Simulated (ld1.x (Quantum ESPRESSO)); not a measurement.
# Antimony: generating and testing a PAW potential

Aim: build the potential from the settings below, then test how well it stands in for the atom: other configurations, scattering, ghost states and the plane-wave cutoff that it needs.

Program: ld1.x (Quantum ESPRESSO) 7.5. Reference atom: PBE, scalar-relativistic, spherical and spin-unpolarised. All values are calculated.

## Step 1: The atom and the settings

The settings as typed:

```
element                 : antimony (Sb, Z = 51)
type                    : PAW
frozen core             : [Kr]
valence charge          : 15
reference configuration : 4d10 5s2 5p3
partial waves           : 5s (bound): rcut 1.60, rcutus 1.85 bohr; 5s channel at 2.3 Ry: rcut 1.60, rcutus 1.85 bohr; 5p (bound): rcut 2.00, rcutus 2.15 bohr; 5p channel at 0.05 Ry: rcut 2.00, rcutus 2.15 bohr; 4d (bound): rcut 1.05, rcutus 1.20 bohr; 4d channel at -2.1 Ry: rcut 1.05, rcutus 1.20 bohr
local potential         : all-electron potential smoothed inside 1.05 bohr (lloc = -1)
core correction         : Bessel-smoothed model core inside 1.10 bohr
augmentation charge     : PSQ, inside the norm-conserving radii
```

The nodes and maxima of the atom's own shells, from an earlier all-electron run, set the scale for the radii.

All-electron outer shells of the reference configuration (PBE, scalar-relativistic, ld1.x):

```
shell  level (eV)  outermost node (bohr)  outermost maximum (bohr)
   4s     -148.83                   0.39                      0.73
   4p     -101.79                   0.39                      0.76
   4d      -33.51                   0.38                      0.84
   5s      -12.83                   0.95                      1.90
   5p       -4.83                   1.04                      2.35
```

## Step 2: Generating the potential

The input, Sb.in:

```
 &input
   title='Sb', zed=51., rel=1, dft='PBE', iswitch=3,
   config='[Kr] 4d10 5s2 5p3',
   nld=3, rlderiv=2.35, eminld=-4.0, emaxld=5.0, deld=0.02
 /
 &inputp
   pseudotype=3, lpaw=.true., tm=.true., lloc=-1, rcloc=1.05,
   nlcc=.true., new_core_ps=.true., rcore=1.10,
   which_augfun='PSQ', rmatch_augfun_nc=.true.,
   file_pseudopw='Sb.UPF', file_wfcaegen='ae.wfc', file_wfcncgen='nc.wfc', file_beta='beta', file_chi='chi', file_wfcusgen='us.wfc'
 /
6
5S  1  0   2.00   0.00  1.60  1.85  0.0
5S  1  0   0.00   2.30  1.60  1.85  0.0
5P  2  1   3.00   0.00  2.00  2.15  0.0
5P  2  1   0.00   0.05  2.00  2.15  0.0
4D  3  2  10.00   0.00  1.05  1.20  0.0
4D  3  2   0.00  -2.10  1.05  1.20  0.0
 &test
   configts(1)='4d10 5s2 5p3'
 /
```

Run with:

```
$ ld1.x < Sb.in > Sb.out
```

What the program wrote to Sb.out (without the banner and most projector matrices):

```text
     Program LD1 v.7.5
     --------------------------- All-electron run ----------------------------

     Sb
     scalar relativistic calculation

     atomic number is 51.00
     dft =PBE   lsd =0 sic =0 latt =0  beta=0.20 tr2=1.0E-14
     Exchange-correlation= PBE
                           (   1   4   3   4   0   0   0)
     mesh =1243 r(mesh) =  98.80758 a.u. xmin = -7.00 dx = 0.01250
     1 Ry =  13.60569312 eV, c = 137.03599908

     n l     nl                  e(Ry)          e(Ha)          e(eV)
     1 0     1S 1( 2.00)     -2227.4355     -1113.7177    -30305.8032
     2 0     2S 1( 2.00)      -338.9497      -169.4749     -4611.6462
     2 1     2P 1( 6.00)      -304.2841      -152.1420     -4139.9956
     3 0     3S 1( 2.00)       -66.4523       -33.2262      -904.1302
     3 1     3P 1( 6.00)       -55.1533       -27.5766      -750.3986
     4 0     4S 1( 2.00)       -10.9391        -5.4696      -148.8341
     4 1     4P 1( 6.00)        -7.4812        -3.7406      -101.7871
     3 2     3D 1(10.00)       -37.9157       -18.9579      -515.8696
     4 2     4D 1(10.00)        -2.4628        -1.2314       -33.5079
     5 0     5S 1( 2.00)        -0.9430        -0.4715       -12.8305
     5 1     5P 1( 3.00)        -0.3548        -0.1774        -4.8278

     final scf error:  9.3E-15 reached in  25 iterations

     Etot =  -12962.908074 Ry,   -6481.454037 Ha, -176369.349231 eV

     Ekin =   13558.029935 Ry,    6779.014967 Ha,  184466.394641 eV
     Encl =  -31351.634012 Ry,  -15675.817006 Ha, -426560.711266 eV
     Eh   =    5170.905808 Ry,    2585.452904 Ha,   70353.757593 eV
     Exc  =    -340.209805 Ry,    -170.104902 Ha,   -4628.790199 eV

     normalization and overlap integrals

     s(1S/1S) =  1.000000  <r> =   0.0284  <r2> =    0.0011  r(max) =   0.0184
     s(2S/2S) =  1.000000  <r> =   0.1226  <r2> =    0.0177  r(max) =   0.1034
     s(2P/2P) =  1.000000  <r> =   0.1071  <r2> =    0.0140  r(max) =   0.0826
     s(3S/3S) =  1.000000  <r> =   0.3305  <r2> =    0.1249  r(max) =   0.2991
     s(3P/3P) =  1.000000  <r> =   0.3288  <r2> =    0.1254  r(max) =   0.2918
     s(4S/4S) =  1.000000  <r> =   0.7908  <r2> =    0.7072  r(max) =   0.7266
     s(4P/4P) =  1.000000  <r> =   0.8523  <r2> =    0.8293  r(max) =   0.7639
     s(3D/3D) =  1.000000  <r> =   0.3054  <r2> =    0.1106  r(max) =   0.2449
     s(4D/4D) =  1.000000  <r> =   1.0302  <r2> =    1.2548  r(max) =   0.8442
     s(5S/5S) =  1.000000  <r> =   2.2266  <r2> =    5.6485  r(max) =   1.9025
     s(5P/5P) =  1.000000  <r> =   2.9196  <r2> =    9.9411  r(max) =   2.3530

     ------------------------ End of All-electron run ------------------------

     --------------------- Generating PAW atomic setup --------------------

      Generating local potential from pseudized AE potential:
      Matching radius rcloc =   1.0500

      Local pseudo, rcloc= 1.044 Estimated cut-off energy=    22.88 Ry

      Computing core charge for nlcc:

       r > 1.11 : true rho core
      Core charge pseudized with two Bessel functions
      Integrated core pseudo-charge :  12.46
      Wfc-us  5S rcutus= 1.856  Estimated cut-off energy=    12.78 Ry
      Wfc-us  5S rcutus= 1.856  Estimated cut-off energy=    18.30 Ry
      Wfc-us  5P rcutus= 2.156  Estimated cut-off energy=    15.82 Ry
      Wfc-us  5P rcutus= 2.156  Estimated cut-off energy=    16.38 Ry
      Wfc-us  4D rcutus= 1.213  Estimated cut-off energy=    79.05 Ry
      Wfc-us  4D rcutus= 1.213  Estimated cut-off energy=    80.39 Ry

     Required augmentation: PSQ   radius:    2.150000

     Q pseudized with Bessel functions
     Expected ecutrho=     360.9022 due to l1=  2   l2=  2

     Estimated PAW energy = -475.541959 Ryd

     The PAW screened D coefficients
     1.87542     2.14547     0.00000     0.00000     0.00000     0.00000
     2.14547     2.48434     0.00000     0.00000     0.00000     0.00000
     0.00000     0.00000     0.72035     0.73598     0.00000     0.00000
     0.00000     0.00000     0.73598     0.75227     0.00000     0.00000
     0.00000     0.00000     0.00000     0.00000     0.25729     0.15722
     0.00000     0.00000     0.00000     0.00000     0.15722     0.09648

     The PAW descreened D coefficients (US)
     2.66147     2.30838     0.00000     0.00000     0.00000     0.00000
     2.30838     1.92900     0.00000     0.00000     0.00000     0.00000
     0.00000     0.00000     1.18896     1.09790     0.00000     0.00000
     0.00000     0.00000     1.09790     1.01029     0.00000     0.00000
     0.00000     0.00000     0.00000     0.00000     2.88655     1.75979
     0.00000     0.00000     0.00000     0.00000     1.75979     1.07350

     ------------------- End of pseudopotential generation -------------------

     [... the all-electron block is printed once more ...]


     Computing logarithmic derivative in   2.33835
     Computing logarithmic derivative in   2.33835
     Computing the partial wave expansion
     R is outside the sphere for l=    0 j= 0.00
     R is outside the sphere for l=    0 j= 0.00
     R is outside the sphere for l=    1 j= 0.00
     R is outside the sphere for l=    1 j= 0.00
     R is outside the sphere for l=    2 j= 0.00
     R is outside the sphere for l=    2 j= 0.00

     ---------------------- Testing the pseudopotential ----------------------

     Sb
     scalar relativistic calculation

     atomic number is 51.00   valence charge is 15.00
     dft = SLA  PW   PBX  PBC   lsd =0 sic =0 latt =0  beta=0.20 tr2=1.0E-14
     mesh =1243 r(mesh) =  98.80758 xmin = -7.00 dx = 0.01250

     n l     nl             e AE (Ry)        e PS (Ry)    De AE-PS (Ry)
     3 2     4D   1(10.00)       -2.46278       -2.46282        0.00004
     1 0     5S   1( 2.00)       -0.94302       -0.94303        0.00001
     2 1     5P   1( 3.00)       -0.35484       -0.35484        0.00000

     eps = 5.6E-15  iter =  4

     Etot =  -12962.908074 Ry,   -6481.454037 Ha, -176369.349231 eV
     Etotps =  -475.542162 Ry,    -237.771081 Ha,   -6470.080722 eV

     Ekin =     294.386126 Ry,     147.193063 Ha,    4005.327286 eV
     Encl =    -570.148666 Ry,    -285.074333 Ha,   -7757.267778 eV
     Ehrt =     140.430118 Ry,      70.215059 Ha,    1910.649095 eV
     Ecxc =    -340.209740 Ry,    -170.104870 Ha,   -4628.789325 eV
     (Ecc =     -27.472642 Ry,     -13.736321 Ha,    -373.784330 eV)

     ---------------------- End of pseudopotential test ----------------------
```

It took 2 s on 1 thread of Neoverse-V1, shared host. (Generation and the later configuration tests together.)

All-electron and pseudo partial waves u(r) = r·R(r), from the program's wave files:

| r (bohr) | 4d AE | 4d PS |
| --- | --- | --- |
| 0.108 | -0.3634 | 0.0092 |
| 0.215 | -0.5597 | 0.0675 |
| 0.322 | -0.2400 | 0.2021 |
| 0.430 | 0.2425 | 0.4082 |
| 0.538 | 0.6509 | 0.6463 |
| 0.645 | 0.9139 | 0.8604 |
| 0.752 | 1.0438 | 1.0071 |
| 0.860 | 1.0739 | 1.0654 |
| 0.968 | 1.0386 | 1.0425 |
| 1.075 | 0.9669 | 0.9693 |
| 1.182 | 0.8775 | 0.8776 |
| 1.290 | 0.7817 | 0.7817 |
| 1.398 | 0.6876 | 0.6876 |
| 1.505 | 0.6001 | 0.6001 |
| 1.612 | 0.5203 | 0.5203 |
| 1.720 | 0.4483 | 0.4483 |
| 1.828 | 0.3848 | 0.3848 |
| 1.935 | 0.3299 | 0.3299 |
| 2.042 | 0.2821 | 0.2821 |
| 2.150 | 0.2405 | 0.2405 |
| 2.258 | 0.2047 | 0.2047 |
| 2.365 | 0.1743 | 0.1743 |
| 2.472 | 0.1482 | 0.1482 |
| 2.580 | 0.1257 | 0.1257 |
| 2.688 | 0.1066 | 0.1066 |
| 2.795 | 0.0904 | 0.0904 |

(Continued in part 2 of 2.)
